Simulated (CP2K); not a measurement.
**GeNH3Cl (SMILES [NH2][GeH][Cl]) at UPBE0/TZV2P-MOLOPT-PBE0-GTH (core potential)**

Aim: the energy change on altering one bond length of GeNH3Cl at UPBE0/TZV2P-MOLOPT-PBE0-GTH (core potential), from 2 runs. 

The calculation is run with CP2K 2026.2.

1 further run of the same task is left out (set aside as unsound or not needed).

**1. The system as given**

The species is GeNH3Cl (6 atoms), meant as a doublet with charge 0. As SMILES, `[NH2][GeH][Cl]`. The shape is that of a PBE0-D4/def2-TZVP optimisation. This is one conformer, not always the lowest.

Bond lengths: N1–Ge2 1.836 Å, Ge2–Cl3 2.169 Å, N1–H4 1.011 Å, N1–H5 1.011 Å, Ge2–H6 1.560 Å. Angles: N1–Ge2–Cl3 104.1°, N1–Ge2–H6 106.5°, Cl3–Ge2–H6 107.8°, Ge2–N1–H4 115.7°, Ge2–N1–H5 115.6°, H4–N1–H5 109.9°.

**2. A single-point energy at UPBE0/TZV2P-MOLOPT-PBE0-GTH (core potential)**

File gas.inp:

```
&GLOBAL
    PROJECT_NAME gas
    RUN_TYPE ENERGY
    PRINT_LEVEL MEDIUM
&END

&FORCE_EVAL
    METHOD QS
    &DFT
        BASIS_SET_FILE_NAME BASIS_MOLOPT_UZH
        BASIS_SET_FILE_NAME BASIS_ADMM_UZH
        POTENTIAL_FILE_NAME POTENTIAL_UZH
        MULTIPLICITY 2
        LSD T
        &QS
            METHOD GPW
            EPS_DEFAULT 1.0E-10
        &END
        &MGRID
            CUTOFF 400
            REL_CUTOFF 50
            NGRIDS 4
        &END
        &POISSON
            PERIODIC NONE
            POISSON_SOLVER MULTIPOLE
        &END
        &SCF
            SCF_GUESS ATOMIC
            EPS_SCF 1.0E-06
            MAX_SCF 60
            ADDED_MOS 3
            &DIAGONALIZATION
                ALGORITHM STANDARD
            &END
            &MIXING
                METHOD DIRECT_P_MIXING
                ALPHA 0.4
            &END
        &END
        &XC
            &XC_FUNCTIONAL
                &PBE
                    SCALE_X 0.75
                    SCALE_C 1.0
                &END
            &END
            &HF
                FRACTION 0.25
                &SCREENING
                    EPS_SCHWARZ 1.0E-09
                &END
                &MEMORY
                    MAX_MEMORY 1050
                &END
            &END
        &END
        &AUXILIARY_DENSITY_MATRIX_METHOD
            ADMM_TYPE ADMMS
            EXCH_CORRECTION_FUNC PBEX
        &END
        &PRINT
            &MOMENTS
                PERIODIC F
                REFERENCE COM
                MAX_MOMENT 1
            &END
            &MO ON
                ENERGIES T
                OCCUPATION_NUMBERS T
                NDIGITS 6
                &EACH
                    QS_SCF 0
                &END
                ADD_LAST NUMERIC
            &END
            &HIRSHFELD OFF
            &END
        &END
    &END
    &SUBSYS
        &CELL
            ABC 9.2 10.1 9.7
            PERIODIC NONE
        &END
        &COORD
            N      4.024450     5.760750     4.025650
            Ge     4.546150     5.291850     5.722050
            Cl     5.713750     3.485950     5.437250
            H      3.486250     6.614050     3.952550
            H      3.582050     5.028550     3.486750
            H      5.513950     6.411950     6.213250
        &END
        &KIND N
            BASIS_SET ORB TZV2P-MOLOPT-PBE0-GTH-q5
            BASIS_SET AUX_FIT admm-tzp-q5
            POTENTIAL GTH-PBE0-q5
        &END
        &KIND Ge
            BASIS_SET ORB TZV2P-MOLOPT-PBE0-GTH-q4
            BASIS_SET AUX_FIT admm-tzp-q4
            POTENTIAL GTH-PBE0-q4
        &END
        &KIND Cl
            BASIS_SET ORB TZV2P-MOLOPT-PBE0-GTH-q7
            BASIS_SET AUX_FIT admm-tzp-q7
            POTENTIAL GTH-PBE0-q7
        &END
        &KIND H
            BASIS_SET ORB TZV2P-MOLOPT-PBE0-GTH-q1
            BASIS_SET AUX_FIT admm-tzp-q1
            POTENTIAL GTH-PBE0-q1
        &END
    &END
&END
```

The run is started by

```sh
OMP_NUM_THREADS=1 cp2k.psmp -i gas.inp > gas.out 2>&1
```

The log of the run (excerpt; [...] marks lines left out):

```text
CP2K| version string:                                       CP2K version 2026.2
[...]
 GLOBAL| Method name                                                        CP2K
[...]
 GLOBAL| Run type                                                         ENERGY
[...]
 DFT| Spin unrestricted (spin-polarized) Kohn-Sham calculation               UKS
 DFT| Multiplicity                                                             2
[...]
 DFT| Charge                                                                   0
[...]
 FUNCTIONAL| PBE:
 QS| Method:                                                                 GPW
[...]
 QS| Density cutoff [a.u.]:                                                200.0
[...]
 QS| Relative density cutoff [a.u.]:                                        25.0
[...]
                             - Atoms:                                          6
[...]
                             - Spherical basis functions:                    129
[...]
 Number of electrons:                                                         10
[...]
     1 P_Mix/Diag. 0.40E+00   12.1     1.04648134       -29.0782944647 -2.91E+01
[...]
    18 DIIS/Diag.  0.64E-06   11.5     0.00000087       -30.6258962922 -7.61E-12
  *** SCF run converged in    18 steps ***
[...]
  Overlap energy of the core charge distribution:               0.00000056728966
  Self energy of the core charge distribution:                -70.99174848659916
  Core Hamiltonian energy:                                     18.41843292548442
  Hartree energy:                                              29.59926192896867
  Exchange-correlation energy:                                 -5.90103173956256
  Hartree-Fock Exchange energy:                                -1.75081148776986
  Total energy:                                               -30.62589629218884
[...]
  Ideal and single determinant S**2 :                    0.750000       0.755079
[...]
                     Mulliken Population Analysis
 #  Atom  Element  Kind  Atomic population (alpha,beta) Net charge  Spin moment
       1     N        1         2.762512     2.579204    -0.341716     0.183308
       2     Ge       2         2.044666     1.428499     0.526836     0.616167
       3     Cl       3         3.732272     3.653231    -0.385503     0.079042
       4     H        4         0.446564     0.452586     0.100850    -0.006022
       5     H        4         0.441549     0.447449     0.111001    -0.005900
       6     H        4         0.572436     0.439032    -0.011468     0.133405
 # Total charge and spin       10.000000     9.000000    -0.000000     1.000000
[...]
  Dipole moment [Debye]
    X= -0.2237318E+01 Y=  0.1890268E+01 Z= -0.3601346E+00  Total=      2.9509996
 ENERGY| Total FORCE_EVAL ( QS ) energy [hartree]            -30.625896292188841
[...]
```

Wall time 3.2 min (1 thread of Intel Xeon Platinum 8259CL at 2.50GHz (Skylake/Cascade Lake), shared host); peak memory 1.2 GiB.

**3. The distorted shape**

File qs.inp:

```
&GLOBAL
    PROJECT_NAME qs
    RUN_TYPE ENERGY
    PRINT_LEVEL MEDIUM
&END GLOBAL

&FORCE_EVAL
    METHOD Quickstep
    &DFT
        BASIS_SET_FILE_NAME BASIS_MOLOPT_UZH
        BASIS_SET_FILE_NAME BASIS_ADMM_UZH
        POTENTIAL_FILE_NAME POTENTIAL_UZH
        MULTIPLICITY 2
        UNRESTRICTED_KOHN_SHAM T
        # Quickstep
        &QS
            METHOD GPW
            EPS_DEFAULT 1.0E-10
        &END QS
        &MGRID
            CUTOFF 400
            REL_CUTOFF 50
            NGRIDS 4
        &END MGRID
        &POISSON
            PERIODIC NONE
            POISSON_SOLVER MULTIPOLE
        &END POISSON
        &SCF
            SCF_GUESS ATOMIC
            EPS_SCF 1.0E-06
            MAX_SCF 60
            ADDED_MOS 3
            &DIAGONALIZATION
                ALGORITHM STANDARD
            &END DIAGONALIZATION
            &MIXING
                METHOD DIRECT_P_MIXING
                ALPHA 0.4
            &END MIXING
        &END SCF
        &XC
            &XC_FUNCTIONAL
                &PBE
                    SCALE_X 0.75
                    SCALE_C 1.0
                &END PBE
            &END XC_FUNCTIONAL
            &HF
                FRACTION 0.25
                &SCREENING
                    EPS_SCHWARZ 1.0E-09
                &END SCREENING
                &MEMORY
                    MAX_MEMORY 1050
                &END MEMORY
            &END HF
        &END XC
        &AUXILIARY_DENSITY_MATRIX_METHOD
            ADMM_TYPE ADMMS
            EXCH_CORRECTION_FUNC PBEX
        &END AUXILIARY_DENSITY_MATRIX_METHOD
        &PRINT
            &MOMENTS
                PERIODIC F
                REFERENCE COM
                MAX_MOMENT 1
            &END MOMENTS
            &MO ON
                ENERGIES T
                OCCUPATION_NUMBERS T
                NDIGITS 6
                &EACH
                    QS_SCF 0
                &END EACH
                ADD_LAST NUMERIC
            &END MO
            &HIRSHFELD OFF
            &END HIRSHFELD
        &END PRINT
    &END DFT
    &SUBSYS
        # vacuum box
        &CELL
            ABC 9.3 10.1 9.9
            PERIODIC NONE
        &END CELL
        &COORD
            UNIT bohr
            N     -0.5925652     1.0158657    -1.1841402
            Ge     0.3933049     0.1297732     2.0215912
            Cl     2.5997491    -3.2828832     1.4833972
            H     -1.6096158     2.6283690    -1.3222792
            H     -1.6793996    -0.7829135    -2.5080445
            H      2.2221819     2.2464554     2.9498247
        &END COORD
        &TOPOLOGY
            &CENTER_COORDINATES
            &END CENTER_COORDINATES
        &END TOPOLOGY
        &KIND N
            BASIS_SET ORB TZV2P-MOLOPT-PBE0-GTH-q5
            BASIS_SET AUX_FIT admm-tzp-q5
            POTENTIAL GTH-PBE0-q5
        &END KIND
        &KIND Ge
            BASIS_SET ORB TZV2P-MOLOPT-PBE0-GTH-q4
            BASIS_SET AUX_FIT admm-tzp-q4
            POTENTIAL GTH-PBE0-q4
        &END KIND
        &KIND Cl
            BASIS_SET ORB TZV2P-MOLOPT-PBE0-GTH-q7
            BASIS_SET AUX_FIT admm-tzp-q7
            POTENTIAL GTH-PBE0-q7
        &END KIND
        &KIND H
            BASIS_SET ORB TZV2P-MOLOPT-PBE0-GTH-q1
            BASIS_SET AUX_FIT admm-tzp-q1
            POTENTIAL GTH-PBE0-q1
        &END KIND
    &END SUBSYS
&END FORCE_EVAL
```

The run is started by

```sh
OMP_NUM_THREADS=1 cp2k.psmp qs.inp > qs.out
```

The log of the run (excerpt; [...] marks lines left out):

```text
CP2K| version string:                                       CP2K version 2026.2
[...]
 GLOBAL| Method name                                                        CP2K
[...]
 GLOBAL| Run type                                                         ENERGY
[...]
 DFT| Spin unrestricted (spin-polarized) Kohn-Sham calculation               UKS
 DFT| Multiplicity                                                             2
[...]
 DFT| Charge                                                                   0
[...]
 FUNCTIONAL| PBE:
 QS| Method:                                                                 GPW
[...]
 QS| Density cutoff [a.u.]:                                                200.0
[...]
 QS| Relative density cutoff [a.u.]:                                        25.0
[...]
                             - Atoms:                                          6
[...]
                             - Spherical basis functions:                    129
[...]
 Number of electrons:                                                         10
[...]
     1 P_Mix/Diag. 0.40E+00   11.1     0.72625694       -29.2416475087 -2.92E+01
[...]
    23 DIIS/Diag.  0.36E-06   11.7     0.00000039       -30.5832699490 -2.66E-12
  *** SCF run converged in    23 steps ***
[...]
  Overlap energy of the core charge distribution:               0.00000046523253
  Self energy of the core charge distribution:                -70.99174848659916
  Core Hamiltonian energy:                                     18.13200679080754
  Hartree energy:                                              29.82493307417104
  Exchange-correlation energy:                                 -5.82564598695210
  Hartree-Fock Exchange energy:                                -1.72281580566189
  Total energy:                                               -30.58326994900204
[...]
  Ideal and single determinant S**2 :                    0.750000       0.755611
[...]
  Dipole moment [Debye]
    X= -0.2315585E+01 Y=  0.1788128E+01 Z= -0.5066778E+00  Total=      2.9691843
 ENERGY| Total FORCE_EVAL ( QS ) energy [hartree]            -30.583269949002045
[...]
```

It took 4 min on 1 thread of Intel Xeon Platinum 8259CL at 2.50GHz (Skylake/Cascade Lake), shared host; peak memory 1.2 GiB.

**4. Results**

Level: UPBE0/TZV2P-MOLOPT-PBE0-GTH (core potential).

```
                                                         quantity         value
                                        first shape: total energy  -30.62590 Eh
                                       first shape: dipole moment        2.95 D
                  first shape: HOMO energy (highest over α and β)      -6.18 eV
                   first shape: LUMO energy (lowest over α and β)      -2.87 eV
                                                first shape: ⟨S²⟩         0.755
                                    distorted shape: total energy  -30.58327 Eh
                                   distorted shape: dipole moment        2.97 D
              distorted shape: HOMO energy (highest over α and β)      -6.12 eV
               distorted shape: LUMO energy (lowest over α and β)      -2.82 eV
                                            distorted shape: ⟨S²⟩         0.756
energy change with the N1–H5 bond stretched from 1.011 to 1.314 Å      1.160 eV
```

**Reading.** With the N1–H5 bond stretched from 1.011 to 1.314 Å the energy rises by 1.16 eV (112 kJ/mol).
